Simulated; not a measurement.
# HfO2: the cost of one run

Method: DFT PBE+D3(BJ), scalar-relativistic, plane waves, PAW.

5 further runs of the same task are left out: 5 set aside as unsound or not needed.

## 1. The starting structure

The structure is hexagonal, space group P-6m2 (No. 187). Conventional cell: a = 3.109 Å, b = 3.109 Å, c = 32.000 Å, α = 90.00°, β = 90.00°, γ = 120.00°. Hf (site symmetry -6m2) is surrounded by 6 O at 2.14 Å. Around O (site symmetry 3m) lie 3 Hf at 2.14 Å.

Coordinates:

```
Hf O
1.0
     3.10911    0.00000    0.00000
    -1.55455    2.69257    0.00000
     0.00000    0.00000   32.00000
Hf O
1 2
Direct
  0.00000 0.00000 0.50000
  0.33333 0.66667 0.53643
  0.33333 0.66667 0.46357
```

This sheet was relaxed beforehand with the same method; its gap on the mesh is 2.06 eV.

## 2. Plan of the scan

Atoms count from 1 in the order of the input.

The upper layer of a bilayer is slid over the lower one; relaxed at each slide: nothing; the origin of the map has O6 above O2; the distance between the facing planes is held at 2.90 Å.

The axes are (1) slide of the upper layer along the first cell vector, from O6 above O2: 6 values from 0.000 to 0.833, periodic; (2) slide of the upper layer along the second cell vector, from O6 above O2: 6 values from 0.000 to 0.833, periodic.

Nothing else is relaxed. Points are written as (first, second).

The two vectors of the plane (Å): (3.109, 0.000, 0.000); (-1.555, 2.693, 0.000).

## 3. Grid point (0/6, 0/6) of the map's two axes

The cell repeats along c, and a dipole correction in the vacuum removes the field between the copies.

input.yaml reads:

```yaml
crystal:
  lattice:
    - [3.1091091925, 0.0, 0.0]
    - [-1.5545545962, 2.6925675438, 0.0]
    - [0.0, 0.0, 22.1636674688]
  atoms:
    - { symbol: Hf, position: [0.0, 0.0, 0.2556398608] }
    - { symbol: O, position: [0.3333333333, 0.6666666667, 0.3082447318] }
    - { symbol: O, position: [0.3333333333, 0.6666666667, 0.2030349899] }
    - { symbol: Hf, position: [0.6666666667, 1.3333333333, 0.491694374] }
    - { symbol: O, position: [0.3333333333, 0.6666666667, 0.544299245] }
    - { symbol: O, position: [0.3333333333, 0.6666666667, 0.439089503] }
basis:
  ecutwfc: 420
kpoints:
  mp_grid: { grid: [9, 9, 1] }
hamiltonian:
  xc: pbe
  pseudopotentials: { kind: paw, paw: { folder: soft_1 } }
  dispersion: d3bj
scf:
  occupations: { method: gaussian, width: 0.05 }
output:
  forces: true
  eigenvalues: true
efield:
  axis: 3
  dipole_correction: true
  ramp_width: 0.04
```

The run is started by

```bash
dft run input.yaml --threads 1 --pin off --max-ram 3072MiB --backend cpu --events-out ev --progress --plain --runs-dir out
```

**Question.** How long does this run take on 1 thread of Arm Neoverse V2, shared host, and how much memory does it need?

About 16 s, with a peak of 0.4 GiB.
